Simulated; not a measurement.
# 96-atom supercell of fluorite SrCl2

Wanted: energy, pressure and frontier levels of the defect-free cell (PBEsol, HSE06 and r²SCAN).

All numbers are computed with an electronic-structure code (PAW, plane waves).

## 1. Starting point

96 atoms (64 Cl, 32 Sr); a = 13.816 Å, b = 13.816 Å, c = 13.816 Å, α = 90.00°, β = 90.00°, γ = 90.00°.

The runs, in order: (2) PBEsol single point at the Γ point alone, on 1 × NVIDIA GB300 Max-Q with 8 threads of Arm Neoverse-V2; (3) HSE06 single point at the Γ point alone, on 1 × NVIDIA GB300 Max-Q with 8 threads of Arm Neoverse-V2; (4) r²SCAN single point at the Γ point alone, on 1 × NVIDIA GB300 Max-Q with 8 threads of Arm Neoverse-V2.

## 2. Single point with PBEsol

in.yaml

```yaml
crystal:
  lattice:
    - [13.816216, 0.000000, 0.000000]
    - [0.000000, 13.816216, 0.000000]
    - [0.000000, 0.000000, 13.816216]
  atoms:
    - { symbol: Cl, position: [0.375000, 0.125000, 0.125000] }
    - { symbol: Cl, position: [0.375000, 0.125000, 0.625000] }
    - { symbol: Cl, position: [0.375000, 0.625000, 0.125000] }
    - { symbol: Cl, position: [0.375000, 0.625000, 0.625000] }
    - { symbol: Cl, position: [0.875000, 0.125000, 0.125000] }
    - { symbol: Cl, position: [0.875000, 0.125000, 0.625000] }
    - { symbol: Cl, position: [0.875000, 0.625000, 0.125000] }
    - { symbol: Cl, position: [0.875000, 0.625000, 0.625000] }
    - { symbol: Cl, position: [0.125000, 0.375000, 0.125000] }
    - { symbol: Cl, position: [0.125000, 0.375000, 0.625000] }
    - { symbol: Cl, position: [0.125000, 0.875000, 0.125000] }
    - { symbol: Cl, position: [0.125000, 0.875000, 0.625000] }
    - { symbol: Cl, position: [0.625000, 0.375000, 0.125000] }
    - { symbol: Cl, position: [0.625000, 0.375000, 0.625000] }
    - { symbol: Cl, position: [0.625000, 0.875000, 0.125000] }
    - { symbol: Cl, position: [0.625000, 0.875000, 0.625000] }
    - { symbol: Cl, position: [0.125000, 0.125000, 0.375000] }
    - { symbol: Cl, position: [0.125000, 0.125000, 0.875000] }
    - { symbol: Cl, position: [0.125000, 0.625000, 0.375000] }
    - { symbol: Cl, position: [0.125000, 0.625000, 0.875000] }
    - { symbol: Cl, position: [0.625000, 0.125000, 0.375000] }
    - { symbol: Cl, position: [0.625000, 0.125000, 0.875000] }
    - { symbol: Cl, position: [0.625000, 0.625000, 0.375000] }
    - { symbol: Cl, position: [0.625000, 0.625000, 0.875000] }
    - { symbol: Cl, position: [0.125000, 0.125000, 0.125000] }
    - { symbol: Cl, position: [0.125000, 0.125000, 0.625000] }
    - { symbol: Cl, position: [0.125000, 0.625000, 0.125000] }
    - { symbol: Cl, position: [0.125000, 0.625000, 0.625000] }
    - { symbol: Cl, position: [0.625000, 0.125000, 0.125000] }
    - { symbol: Cl, position: [0.625000, 0.125000, 0.625000] }
    - { symbol: Cl, position: [0.625000, 0.625000, 0.125000] }
    - { symbol: Cl, position: [0.625000, 0.625000, 0.625000] }
    - { symbol: Cl, position: [0.375000, 0.375000, 0.375000] }
    - { symbol: Cl, position: [0.375000, 0.375000, 0.875000] }
    - { symbol: Cl, position: [0.375000, 0.875000, 0.375000] }
    - { symbol: Cl, position: [0.375000, 0.875000, 0.875000] }
    - { symbol: Cl, position: [0.875000, 0.375000, 0.375000] }
    - { symbol: Cl, position: [0.875000, 0.375000, 0.875000] }
    - { symbol: Cl, position: [0.875000, 0.875000, 0.375000] }
    - { symbol: Cl, position: [0.875000, 0.875000, 0.875000] }
    - { symbol: Cl, position: [0.375000, 0.375000, 0.125000] }
    - { symbol: Cl, position: [0.375000, 0.375000, 0.625000] }
    - { symbol: Cl, position: [0.375000, 0.875000, 0.125000] }
    - { symbol: Cl, position: [0.375000, 0.875000, 0.625000] }
    - { symbol: Cl, position: [0.875000, 0.375000, 0.125000] }
    - { symbol: Cl, position: [0.875000, 0.375000, 0.625000] }
    - { symbol: Cl, position: [0.875000, 0.875000, 0.125000] }
    - { symbol: Cl, position: [0.875000, 0.875000, 0.625000] }
    - { symbol: Cl, position: [0.375000, 0.125000, 0.375000] }
    - { symbol: Cl, position: [0.375000, 0.125000, 0.875000] }
    - { symbol: Cl, position: [0.375000, 0.625000, 0.375000] }
    - { symbol: Cl, position: [0.375000, 0.625000, 0.875000] }
    - { symbol: Cl, position: [0.875000, 0.125000, 0.375000] }
    - { symbol: Cl, position: [0.875000, 0.125000, 0.875000] }
    - { symbol: Cl, position: [0.875000, 0.625000, 0.375000] }
    - { symbol: Cl, position: [0.875000, 0.625000, 0.875000] }
    - { symbol: Cl, position: [0.125000, 0.375000, 0.375000] }
    - { symbol: Cl, position: [0.125000, 0.375000, 0.875000] }
    - { symbol: Cl, position: [0.125000, 0.875000, 0.375000] }
    - { symbol: Cl, position: [0.125000, 0.875000, 0.875000] }
    - { symbol: Cl, position: [0.625000, 0.375000, 0.375000] }
    - { symbol: Cl, position: [0.625000, 0.375000, 0.875000] }
    - { symbol: Cl, position: [0.625000, 0.875000, 0.375000] }
    - { symbol: Cl, position: [0.625000, 0.875000, 0.875000] }
    - { symbol: Sr, position: [0.000000, 0.000000, 0.000000] }
    - { symbol: Sr, position: [0.000000, 0.000000, 0.500000] }
    - { symbol: Sr, position: [0.000000, 0.500000, 0.000000] }
    - { symbol: Sr, position: [0.000000, 0.500000, 0.500000] }
    - { symbol: Sr, position: [0.500000, 0.000000, 0.000000] }
    - { symbol: Sr, position: [0.500000, 0.000000, 0.500000] }
    - { symbol: Sr, position: [0.500000, 0.500000, 0.000000] }
    - { symbol: Sr, position: [0.500000, 0.500000, 0.500000] }
    - { symbol: Sr, position: [0.250000, 0.250000, 0.000000] }
    - { symbol: Sr, position: [0.250000, 0.250000, 0.500000] }
    - { symbol: Sr, position: [0.250000, 0.750000, 0.000000] }
    - { symbol: Sr, position: [0.250000, 0.750000, 0.500000] }
    - { symbol: Sr, position: [0.750000, 0.250000, 0.000000] }
    - { symbol: Sr, position: [0.750000, 0.250000, 0.500000] }
    - { symbol: Sr, position: [0.750000, 0.750000, 0.000000] }
    - { symbol: Sr, position: [0.750000, 0.750000, 0.500000] }
    - { symbol: Sr, position: [0.250000, 0.000000, 0.250000] }
    - { symbol: Sr, position: [0.250000, 0.000000, 0.750000] }
    - { symbol: Sr, position: [0.250000, 0.500000, 0.250000] }
    - { symbol: Sr, position: [0.250000, 0.500000, 0.750000] }
    - { symbol: Sr, position: [0.750000, 0.000000, 0.250000] }
    - { symbol: Sr, position: [0.750000, 0.000000, 0.750000] }
    - { symbol: Sr, position: [0.750000, 0.500000, 0.250000] }
    - { symbol: Sr, position: [0.750000, 0.500000, 0.750000] }
    - { symbol: Sr, position: [0.000000, 0.250000, 0.250000] }
    - { symbol: Sr, position: [0.000000, 0.250000, 0.750000] }
    - { symbol: Sr, position: [0.000000, 0.750000, 0.250000] }
    - { symbol: Sr, position: [0.000000, 0.750000, 0.750000] }
    - { symbol: Sr, position: [0.500000, 0.250000, 0.250000] }
    - { symbol: Sr, position: [0.500000, 0.250000, 0.750000] }
    - { symbol: Sr, position: [0.500000, 0.750000, 0.250000] }
    - { symbol: Sr, position: [0.500000, 0.750000, 0.750000] }
kpoints:
  mp_grid: { grid: [1, 1, 1] }
hamiltonian:
  xc: pbesol
scf:
  occupations: { method: fermi_dirac, width: 0.01 }
output:
  forces: true
  eigenvalues: true
  stress: true
  populations: true
  eigenstates: { kpoints: [[0, 0, 0]], e_range: [-6.0, 6.0], localisation: true }
```

The run is started by

```bash
dft run in.yaml --threads 8 --pin off --max-ram 118750MiB --runs-dir r --events-out ev --progress --plain --backend cuda --devices 0,
```

From the report of the run (the log itself wasn't saved):

| item | value |
| --- | --- |
| plane waves | 51627 |
| k points | 1 |
| bands | 480 |
| electrons | 768 |
| SCF iterations | 7 |
| free energy (eV) | -179883.2591 |
| E at zero smearing (eV) | -179883.2591 |
| Fermi energy (eV) | 5.949 |
| largest force (eV/Å) | 0.000 on atom 1 |
| pressure (GPa) | 0.10 |

Wall time 6.5 s (1 × NVIDIA GB300 Max-Q with 8 threads of Arm Neoverse-V2, shared host); peak host memory 2.8 GiB.

Top filled level 3.320 eV, lowest empty level 8.568 eV: 5.25 eV apart at the Γ point alone.

The states next to the gap (eigenstates.tsv), from the top filled level:

| level (eV) | spin | filling | atoms sharing it | main element | its share | largest atom |
| --- | --- | --- | --- | --- | --- | --- |
| -0.11 | both | 2.00 | 59.1 | Cl | 0.98 | – |
| 0.00 | both | 2.00 | 66.3 | Cl | 0.98 | – |
| 0.00 | both | 2.00 | 66.4 | Cl | 0.98 | – |
| 0.00 | both | 2.00 | 66.4 | Cl | 0.98 | – |
| 5.25 | both | 0.00 | 95.2 | Cl | 0.71 | – |
| 5.33 | both | 0.00 | 89.3 | Cl | 0.55 | – |
| 5.33 | both | 0.00 | 89.4 | Cl | 0.55 | – |
| 5.33 | both | 0.00 | 90.1 | Cl | 0.55 | – |

## 3. HSE06 on the same atoms

Changes to in.yaml since step 2:

```diff
@@ -105,3 +105,3 @@
 hamiltonian:
-  xc: pbesol
+  xc: hse06
 scf:
@@ -111,3 +111,2 @@
   eigenvalues: true
-  stress: true
   populations: true
```

The run is started by

```bash
dft run in.yaml --threads 8 --pin off --max-ram 118750MiB --runs-dir r --events-out ev --progress --plain --backend cuda --devices 0,
```

The log of this run was not kept. Its report gave:

| item | value |
| --- | --- |
| plane waves | 51627 |
| k points | 1 |
| bands | 480 |
| electrons | 768 |
| SCF iterations | 13 |
| outer exchange loops | 2 |
| free energy (eV) | -182876.8417 |
| E at zero smearing (eV) | -182876.8417 |
| Fermi energy (eV) | 5.844 |
| largest force (eV/Å) | 0.000 on atom 1 |

Wall time 71 s (1 × NVIDIA GB300 Max-Q with 8 threads of Arm Neoverse-V2, shared host); peak host memory 7.9 GiB.

Top filled level 2.467 eV, lowest empty level 9.211 eV: 6.74 eV apart at the Γ point alone.

Frontier states and how far they spread:

| level (eV) | spin | filling | atoms sharing it | main element | its share | largest atom |
| --- | --- | --- | --- | --- | --- | --- |
| -0.12 | both | 2.00 | 58.7 | Cl | 0.98 | – |
| 0.00 | both | 2.00 | 66.4 | Cl | 0.98 | – |
| 0.00 | both | 2.00 | 66.4 | Cl | 0.98 | – |
| 0.00 | both | 2.00 | 66.4 | Cl | 0.98 | – |
| 6.74 | both | 0.00 | 94.9 | Cl | 0.72 | – |
| 6.81 | both | 0.00 | 89.0 | Cl | 0.57 | – |
| 6.81 | both | 0.00 | 89.3 | Cl | 0.57 | – |
| 6.81 | both | 0.00 | 89.9 | Cl | 0.57 | – |

## 4. Single point with r²SCAN

Changes to in.yaml since step 3:

```diff
@@ -105,3 +105,3 @@
 hamiltonian:
-  xc: hse06
+  xc: r2scan
 scf:
```

The run is started by

```bash
dft run in.yaml --threads 8 --pin off --max-ram 118750MiB --runs-dir r --events-out ev --progress --plain --backend cuda --devices 0,
```

From the report of the run (the log itself wasn't saved):

| item | value |
| --- | --- |
| plane waves | 67043 |
| k points | 1 |
| bands | 480 |
| electrons | 768 |
| SCF iterations | 7 |
| free energy (eV) | -183382.0552 |
| E at zero smearing (eV) | -183382.0552 |
| Fermi energy (eV) | 6.003 |
| largest force (eV/Å) | 0.000 on atom 1 |

Run time: 9.8 s. Hardware: 1 × NVIDIA GB300 Max-Q with 8 threads of Arm Neoverse-V2, shared host; peak host memory 6.1 GiB.

Top filled level 3.020 eV, lowest empty level 8.986 eV: 5.97 eV apart at the Γ point alone.

The states next to the gap (eigenstates.tsv), from the top filled level:

| level (eV) | spin | filling | atoms sharing it | main element | its share | largest atom |
| --- | --- | --- | --- | --- | --- | --- |
| -0.11 | both | 2.00 | 63.2 | Cl | 0.98 | – |
| 0.00 | both | 2.00 | 66.3 | Cl | 0.98 | – |
| 0.00 | both | 2.00 | 66.3 | Cl | 0.98 | – |
| 0.00 | both | 2.00 | 66.3 | Cl | 0.98 | – |
| 5.97 | both | 0.00 | 90.7 | Cl | 0.56 | – |
| 5.97 | both | 0.00 | 90.7 | Cl | 0.56 | – |
| 5.97 | both | 0.00 | 90.7 | Cl | 0.56 | – |
| 6.08 | both | 0.00 | 94.3 | Cl | 0.73 | – |

## 5. What came out

```
 level         time  top filled to lowest empty (eV)  energy (eV/atom)  pressure (GPa)
PBEsol  6.5 s (GPU)                             5.25        -1873.7839            0.10
 HSE06   71 s (GPU)                             6.74        -1904.9671               -
r²SCAN  9.8 s (GPU)                             5.97        -1910.2297               -
```

**In words.** At the same k points, PBEsol gives a spacing 1.50 eV smaller and r²SCAN gives a spacing 0.78 eV smaller than the 6.74 eV of HSE06. Exact exchange costs time: HSE06 ran about 11 times as long as PBEsol on the same kind of device. With one k point the spacing samples only the states that fold onto it, so it can exceed the gap over the zone.
